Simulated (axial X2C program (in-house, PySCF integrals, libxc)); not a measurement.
# Linear BrPBr⁺ at several levels

Aim: the two bond lengths and stretching wavenumbers of linear BrPBr⁺, with and without spin–orbit coupling, at PBE0, HF, PBE, MP2.

The runs use an in-house X2C program for linear molecules on PySCF integrals; all-electron X2C, two-component (2c) or spin-free, Br dyall-av3z, P dyall-v3z.

All values are calculated.

2 further runs of the same task are left out: 2 set aside as unsound or not needed.

## Step 1: Input

The input, task.json:

```json
{"zs": [35, 15, 35], "q": 1, "bas": ["dyall-av3z", "dyall-v3z", "dyall-av3z"], "r0": [2.25, 2.25], "symm": 1, "scan": ["PBE0", "HF", "PBE"], "levels": ["PBE0", "HF", "B3LYP"], "nst": 2}
```

Keys: zs atomic numbers; q charge; bas basis sets; r0 starting distance in Å; symm equal bonds; scan levels of the two-bond scan; levels methods; nst determinants followed.

On the command line:

```bash
$ python solin.py task.json out
```

Masses Br 78.918, P 30.974, Br 78.918 u.

## Step 2: Scan at PBE0, 2c

State: Ω = 0 (all partner blocks equally filled). Energies above the lowest point, from the job's result record:

| r(Br–P) (Å) | r(P–Br) (Å) | E (meV) |
| --- | --- | --- |
| 2.1577 | 2.1577 | 55.68 |
| 2.1577 | 2.2130 | 21.41 |
| 2.1577 | 2.2683 | 27.74 |
| 2.2130 | 2.1577 | 21.41 |
| 2.2130 | 2.2130 | 0.00 |
| 2.2130 | 2.2683 | 18.53 |
| 2.2130 | 2.3237 | 68.44 |
| 2.2683 | 2.1577 | 27.74 |
| 2.2683 | 2.2130 | 18.53 |
| 2.2683 | 2.2683 | 48.64 |
| 2.3237 | 2.2130 | 68.44 |
| 2.3237 | 2.3237 | 180.75 |

A quadratic surface with cubic terms in each bond gives the minimum at 2.213 and 2.213 Å, force constants 2.07, 2.07 and coupling 0.60 mdyn/Å.

## Step 3: Scan at HF, 2c

State: Ω = 0 (all partner blocks equally filled). Energies above the lowest point, from the job's result record:

| r(Br–P) (Å) | r(P–Br) (Å) | E (meV) |
| --- | --- | --- |
| 2.1577 | 2.1577 | 25.18 |
| 2.1577 | 2.2130 | 3.72 |
| 2.1577 | 2.2683 | 22.29 |
| 2.2130 | 2.1577 | 3.72 |
| 2.2130 | 2.2130 | 0.00 |
| 2.2130 | 2.2683 | 35.46 |
| 2.2130 | 2.3237 | 101.90 |
| 2.2683 | 2.1577 | 22.29 |
| 2.2683 | 2.2130 | 35.46 |
| 2.2683 | 2.2683 | 87.06 |
| 2.3237 | 2.2130 | 101.90 |
| 2.3237 | 2.3237 | 265.23 |

A quadratic surface with cubic terms in each bond gives the minimum at 2.196 and 2.196 Å, force constants 2.15, 2.15 and coupling 0.84 mdyn/Å.

## Step 4: Scan at PBE, 2c

State: Ω = 0 (all partner blocks equally filled). Energies above the lowest point, from the job's result record:

```csv
r(Br–P) (Å),r(P–Br) (Å),E (meV)
2.1577,2.1577,129.54
2.1577,2.2130,65.65
2.1577,2.2683,42.86
2.2130,2.1577,65.65
2.2130,2.2130,13.32
2.2130,2.2683,1.48
2.2130,2.3237,21.50
2.2683,2.1577,42.86
2.2683,2.2130,1.48
2.2683,2.2683,0.00
2.3237,2.2130,21.50
2.3237,2.3237,68.90
```

A quadratic surface with cubic terms in each bond gives the minimum at 2.249 and 2.249 Å, force constants 1.81, 1.81 and coupling 0.54 mdyn/Å.

## Step 5: Comparison

| level | r(Br–P) (Å) | r(P–Br) (Å) | lower stretch (cm⁻¹) | upper stretch (cm⁻¹) |
| --- | --- | --- | --- | --- |
| PBE0, 2c | 2.213 | 2.213 | 239.7 | 438.0 |
| HF, 2c | 2.196 | 2.196 | 253.8 | 414.5 |
| PBE, 2c | 2.249 | 2.249 | 225.1 | 408.4 |
| MP2, 2c | 2.223 | 2.223 | 231.7 | 442.5 |
| PBE0, spin-free | 2.212 | 2.212 | 240.3 | 440.8 |
| HF, spin-free | 2.195 | 2.195 | 254.6 | 419.0 |
| PBE, spin-free | 2.248 | 2.248 | 225.6 | 410.9 |
| MP2, spin-free | 2.223 | 2.223 | 231.7 | 443.0 |

Scans not shown above were run alike.

**Reading.** Over the levels the Br–P bond spans 2.195 to 2.249 Å and the P–Br bond 2.195 to 2.249 Å. At PBE0 going from spin-free to two-component moves the bonds by +0.001 and +0.001 Å. Each state is one determinant, the lowest of a limited PBE0 search; the stretches come from a fit to few points and are good to some per cent at best. The stretches are sorted by size, and where the two bonds are alike the symmetric and antisymmetric modes can swap order between levels. MP2 freezes inner shells (threshold -2 hartree). The molecule was held linear; bending was not examined, so a bent shape may lie lower.

Cost: 10 timed runs behind this (inputs of 3 atoms) took 2 to 3.4 s of wall time each (median 3.4 s), on one thread of AMD EPYC 9R45 (Zen 5). The hosts were shared with other jobs.
